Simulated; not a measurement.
# KYSe2 (I-III-VI2 or I-V-VI2 ordering on rocksalt lattice): Wannier functions and tight-binding models, part 4 of 4

Aim: build maximally localised Wannier functions for KYSe2 (I-III-VI2 or I-V-VI2 ordering on rocksalt lattice) from several sets of trial orbitals, and check spreads and centres, and how well the models interpolate the bands. Plan: PBE, anion s p, 4×4×4; PBE, anion s p, 4×4×2; PBE, anion s p, 6×6×4; PBE, anion p, 4×4×4; PBE, metal d and anion p, 4×4×4; PBE, metal d and anion p, disentangled, 4×4×4; PBE, metal d, 4×4×4; r2SCAN, anion s p, 4×4×4; r2SCAN, metal d and anion p, 4×4×4; r2SCAN, anion p, 4×4×4; HSE06, anion s p, 4×4×4; HSE06, anion p, 4×4×4 (level, trial orbitals, Wannier mesh).

Plane waves, PAW.

**11. r2SCAN, anion p, 4×4×4**

File input.yaml:

```yaml
crystal:
  lattice:
    - [4.3197464662, 0.0, 0.0]
    - [0.0, 4.3197464662, 0.0]
    - [0.0, 0.0, 5.8682760692]
  atoms:
    - { symbol: K, position: [0.0, 0.0, 0.0] }
    - { symbol: Se, position: [0.0, 0.0, 0.5] }
    - { symbol: "Y", position: [0.5, 0.5, 0.5] }
    - { symbol: Se, position: [0.5, 0.5, 0.0] }
kpoints:
  mp_grid: { grid: [6, 6, 4] }
  band_path:
    path:
      - [[0.0, 0.0, 0.0], [1.436285053965e-51, 0.5, 0.0], [0.5, 0.5, 0.0], [0.0, 0.0, 0.0], [0.0, 0.0, 0.5], [1.436285053965e-51, 0.5, 0.5], [0.5, 0.5, 0.5], [0.0, 0.0, 0.5]]
      - [[1.436285053965e-51, 0.5, 0.0], [1.436285053965e-51, 0.5, 0.5]]
      - [[0.5, 0.5, 0.0], [0.5, 0.5, 0.5]]
    npoints: 10
hamiltonian:
  xc: r2scan
scf:
  occupations: { method: fixed }
  n_extra_bands: 6
output:
  forces: false
  stress: false
  eigenvalues: true
  wannier:
    kmesh: [4, 4, 4]
    projections: [{ species: Se, l: p, shell: 4 }]
    minimise: true
    write_hr: true
    conv_tol: 1.0e-08
    max_iter: 3000
  write_density: true
  write_potential: true
  elf: true
  volumetric_format: npy
```

Command:

```
> dft run input.yaml --threads 4 --pin off --max-ram 3686MiB --backend cpu --events-out ev --progress --plain --runs-dir out
```

The program printed, cut to the lines that bear on the results:

```text
Warning: RAYON_NUM_THREADS=4 ignored (pool sized by the plan → 4); use --threads N
scf.n_extra_bands = 6 over 26 filled bands (N_el = 52.0): the run solves 32 bands
[...]
Pseudopotentials: kind: paw
Pseudopotential: K, paw, valence charge 9, recommended cutoff 500 eV (meta_gga), K.paw
Pseudopotential: Se, paw, valence charge 16, recommended cutoff 500 eV (meta_gga), Se.paw
Pseudopotential: Y, paw, valence charge 11, recommended cutoff 500 eV (meta_gga), Y.paw
[...]
SCF converged after 8 iterations
Free energy (F): -16365.373027 eV
[...]
E sigma→0 (E₀):  -16365.373027 eV
Fermi energy:    7.245733 eV
[...]
--- Band table (eV; the first three rows and the last of 30) ---
[...]
Wannier search: line search 1 of at most 3000: gauge-dependent spread (as the search counts it) 0.1297370 Å², largest recent change 8.1e-3 Å² and fall left 3.2e-6 Å² against conv_tol 1.0e-8 Å², 0 stops escaped
```

Run time: 8.2 s. Hardware: 4 threads of Arm Neoverse V2, shared host; peak memory 0.66 GiB.

wannier.win names the bands that the functions span: 21-26 (counted from 1; 26 are filled).

The head of wannier.spreads.toml:

```toml
omega_i_ang2 = 15.180067405573027
omega_d_ang2 = 0.000000000000000000000000000044559537076217553
omega_od_ang2 = 0.12973257773374333
omega_total_ang2 = 15.309799983306771
least_projectability = 0.8593563534391195
b_vectors_match_mmn = true
n_iter = 7
converged = true
rejected_fitted_steps = 0
```

The functions (centres in Å, on-site energies from the top of the filled bands):

```csv
n,x,y,z,spread (Å²),on-site (eV),nearest atoms,distance (Å)
1,0.000,0.000,2.934,2.479,-1.794,Se2,0.00
2,0.000,0.000,2.934,2.542,-3.035,Se2,0.00
3,0.000,0.000,2.934,2.542,-3.035,Se2,0.00
4,2.160,2.160,0.000,2.633,-2.197,Se4,0.00
5,2.160,2.160,0.000,2.557,-1.021,Se4,0.00
6,2.160,2.160,0.000,2.557,-1.021,Se4,0.00
```

Along the path each interpolated band stays within 0.06, 0.04, 0.04, 0.03, 0.04, 0.03 eV of the nearest computed level, from the lowest band up.

**12. HSE06, anion s p, 4×4×4**

File input.yaml:

```yaml
crystal:
  lattice:
    - [4.3197464662, 0.0, 0.0]
    - [0.0, 4.3197464662, 0.0]
    - [0.0, 0.0, 5.8682760692]
  atoms:
    - { symbol: K, position: [0.0, 0.0, 0.0] }
    - { symbol: Se, position: [0.0, 0.0, 0.5] }
    - { symbol: "Y", position: [0.5, 0.5, 0.5] }
    - { symbol: Se, position: [0.5, 0.5, 0.0] }
kpoints:
  mp_grid: { grid: [4, 4, 4] }
  band_path:
    path:
      - [0.0, 0.0, 0.0]
      - [0.0, 0.5, 0.0]
      - [0.5, 0.5, 0.0]
      - [0.0, 0.0, 0.5]
      - [0.0, 0.5, 0.5]
      - [0.5, 0.5, 0.5]
    npoints: 1
hamiltonian:
  xc: hse06
scf:
  occupations: { method: fixed }
  n_extra_bands: 6
output:
  forces: false
  stress: false
  eigenvalues: true
  wannier:
    kmesh: [4, 4, 4]
    projections: [{ species: Se, l: s, shell: 4 }, { species: Se, l: p, shell: 4 }]
    minimise: true
    write_hr: true
    conv_tol: 1.0e-08
    max_iter: 3000
  write_density: true
  write_potential: true
  elf: true
  volumetric_format: npy
```

Command:

```
> dft run input.yaml --threads 4 --pin off --max-ram 3686MiB --backend cpu --events-out ev --progress --plain --runs-dir out
```

The program printed, cut to the lines that bear on the results:

```text
Warning: RAYON_NUM_THREADS=4 ignored (pool sized by the plan → 4); use --threads N
scf.n_extra_bands = 6 over 26 filled bands (N_el = 52.0): the run solves 32 bands
[...]
Pseudopotentials: kind: paw
Pseudopotential: K, paw, valence charge 9, recommended cutoff 420 eV (normal), K.paw
Pseudopotential: Se, paw, valence charge 16, recommended cutoff 420 eV (normal), Se.paw
Pseudopotential: Y, paw, valence charge 11, recommended cutoff 420 eV (normal), Y.paw
[...]
Free energy (F): -16337.231229 eV
Frozen-core exchange: fock
[...]
E sigma→0 (E₀):  -16337.231229 eV
Fermi energy:    6.941192 eV
[...]
--- Band table (eV; the first three rows and the last of 18) ---
[...]
Wannier search: line search 1 of at most 3000: gauge-dependent spread (as the search counts it) 4.4214655 Å², largest recent change 9.8e-2 Å² and fall left 1.6e-4 Å² against conv_tol 1.0e-8 Å², 0 stops escaped
```

Wall time 2.4 min (4 threads of Arm Neoverse V2, shared host); peak memory 2.6 GiB.

wannier.win names the bands that the functions span: 21-26, combinations of 16-20 (counted from 1; 26 are filled). Combinations are drawn from entangled bands, so such a model needn't follow any one band.

The head of wannier.spreads.toml:

```toml
omega_i_ang2 = 14.569129915553304
omega_d_ang2 = 0.0015535432349333164
omega_od_ang2 = 2.3596365250657376
omega_total_ang2 = 16.930319983853977
least_projectability = 0.8622022895709132
b_vectors_match_mmn = true
n_iter = 49
converged = true
rejected_fitted_steps = 0
```

The functions (centres in Å, on-site energies from the top of the filled bands):

```csv
n,x,y,z,spread (Å²),on-site (eV),nearest atoms,distance (Å)
1,0.029,0.027,3.397,2.049,-4.171,Se2,0.46
2,1.828,2.492,0.287,2.250,-4.151,Se4,0.55
3,0.379,0.384,2.742,1.942,-5.824,Se2,0.57
4,-0.550,0.128,2.805,1.952,-5.804,Se2,0.58
5,0.132,-0.548,2.803,1.952,-5.805,Se2,0.58
6,2.084,2.235,-0.535,2.308,-4.595,Se4,0.55
7,2.683,2.266,0.119,2.239,-3.789,Se4,0.55
8,2.055,1.637,0.119,2.239,-3.788,Se4,0.55
```

**13. HSE06, anion p, 4×4×4**

Edit input.yaml of step 12 so:

```diff
@@ -32,3 +32,3 @@
     kmesh: [4, 4, 4]
-    projections: [{ species: Se, l: s, shell: 4 }, { species: Se, l: p, shell: 4 }]
+    projections: [{ species: Se, l: p, shell: 4 }]
     minimise: true
```

Command:

```
> dft run input.yaml --threads 4 --pin off --max-ram 3686MiB --backend cpu --events-out ev --progress --plain --runs-dir out
```

The program printed, cut to the lines that bear on the results:

```text
Warning: RAYON_NUM_THREADS=4 ignored (pool sized by the plan → 4); use --threads N
scf.n_extra_bands = 6 over 26 filled bands (N_el = 52.0): the run solves 32 bands
[...]
Pseudopotentials: kind: paw
Pseudopotential: K, paw, valence charge 9, recommended cutoff 420 eV (normal), K.paw
Pseudopotential: Se, paw, valence charge 16, recommended cutoff 420 eV (normal), Se.paw
Pseudopotential: Y, paw, valence charge 11, recommended cutoff 420 eV (normal), Y.paw
[...]
Free energy (F): -16337.231229 eV
Frozen-core exchange: fock
[...]
E sigma→0 (E₀):  -16337.231229 eV
Fermi energy:    6.941192 eV
[...]
--- Band table (eV; the first three rows and the last of 18) ---
[...]
Wannier search: line search 1 of at most 3000: gauge-dependent spread (as the search counts it) 0.1138860 Å², largest recent change 7.8e-3 Å² and fall left 2.7e-6 Å² against conv_tol 1.0e-8 Å², 0 stops escaped
```

It took 2.4 min on 4 threads of Arm Neoverse V2, shared host; peak memory 2.6 GiB.

wannier.win names the bands that the functions span: 21-26 (counted from 1; 26 are filled).

The head of wannier.spreads.toml:

```toml
omega_i_ang2 = 15.096459152838946
omega_d_ang2 = 0.00000000000000000000000057675269792258215
omega_od_ang2 = 0.11388217509006258
omega_total_ang2 = 15.210341327929008
least_projectability = 0.8622022895709127
b_vectors_match_mmn = true
n_iter = 7
converged = true
rejected_fitted_steps = 0
```

The functions (centres in Å, on-site energies from the top of the filled bands):

```csv
n,x,y,z,spread (Å²),on-site (eV),nearest atoms,distance (Å)
1,0.000,0.000,2.934,2.448,-1.944,Se2,0.00
2,0.000,0.000,2.934,2.540,-3.154,Se2,0.00
3,0.000,0.000,2.934,2.540,-3.154,Se2,0.00
4,2.160,2.160,0.000,2.634,-2.311,Se4,0.00
5,2.160,2.160,0.000,2.524,-1.113,Se4,0.00
6,2.160,2.160,0.000,2.524,-1.113,Se4,0.00
```

**14. All runs side by side**

```csv
run,functions,total spread (Å²),invariant part (Å²),mean spread (Å²),largest miss of a band (eV),time
"PBE, anion s p, 4×4×4",8,17.681,15.322,2.210,0.52,4 s
"PBE, anion s p, 4×4×2",8,16.331,14.021,2.041,0.52,3.5 s
"PBE, anion s p, 6×6×4",8,18.911,16.529,2.364,0.52,4.8 s
"PBE, anion p, 4×4×4",6,15.959,15.802,2.660,0.07,3.8 s
"PBE, metal d and anion p, 4×4×4",11,31.394,28.851,2.854,0.84,5.8 s
"PBE, metal d and anion p, disentangled, 4×4×4",11,24.074,23.086,2.189,0.90,7.5 s
"PBE, metal d, 4×4×4",5,27.295,26.135,5.459,0.79,7.1 s
"r2SCAN, anion s p, 4×4×4",8,17.073,14.737,2.134,0.50,8.1 s
"r2SCAN, metal d and anion p, 4×4×4",11,30.529,28.163,2.775,0.82,11 s
"r2SCAN, anion p, 4×4×4",6,15.310,15.180,2.552,0.06,8.2 s
"HSE06, anion s p, 4×4×4",8,16.930,14.569,2.116,not checked,2.4 min
"HSE06, anion p, 4×4×4",6,15.210,15.096,2.535,not checked,2.4 min
```

**15. What came out**

The summary covers parts 1 to 4.

```
                                                   quantity                                 value
                        total spread, PBE, anion s p, 4×4×4             17.68 Å² over 8 functions
                        total spread, PBE, anion s p, 4×4×2             16.33 Å² over 8 functions
                        total spread, PBE, anion s p, 6×6×4             18.91 Å² over 8 functions
                          total spread, PBE, anion p, 4×4×4             15.96 Å² over 6 functions
              total spread, PBE, metal d and anion p, 4×4×4            31.39 Å² over 11 functions
total spread, PBE, metal d and anion p, disentangled, 4×4×4            24.07 Å² over 11 functions
                          total spread, PBE, metal d, 4×4×4             27.29 Å² over 5 functions
                     total spread, r2SCAN, anion s p, 4×4×4             17.07 Å² over 8 functions
           total spread, r2SCAN, metal d and anion p, 4×4×4            30.53 Å² over 11 functions
                       total spread, r2SCAN, anion p, 4×4×4             15.31 Å² over 6 functions
                      total spread, HSE06, anion s p, 4×4×4             16.93 Å² over 8 functions
                        total spread, HSE06, anion p, 4×4×4             15.21 Å² over 6 functions
                                   centres of the first set  0.47 to 0.57 Å from the nearest atom
```

**Reading.** With PBE, anion s p, 4×4×4 the 8 functions move off the atoms, with a mean spread of 2.21 Å²; 87 % of the total is gauge invariant. The total spread goes from 16.33 Å² on 4×4×2 to 18.91 Å² on 6×6×4: finite differences in k understate it on coarse meshes, while the largest miss of a band stays at 0.52 eV. On one set and mesh the functional gives 17.68 (PBE), 17.07 (r2SCAN), 16.93 (HSE06) Å². The disentangled models miss some band by up to 0.9 eV, which may lie outside their frozen windows.
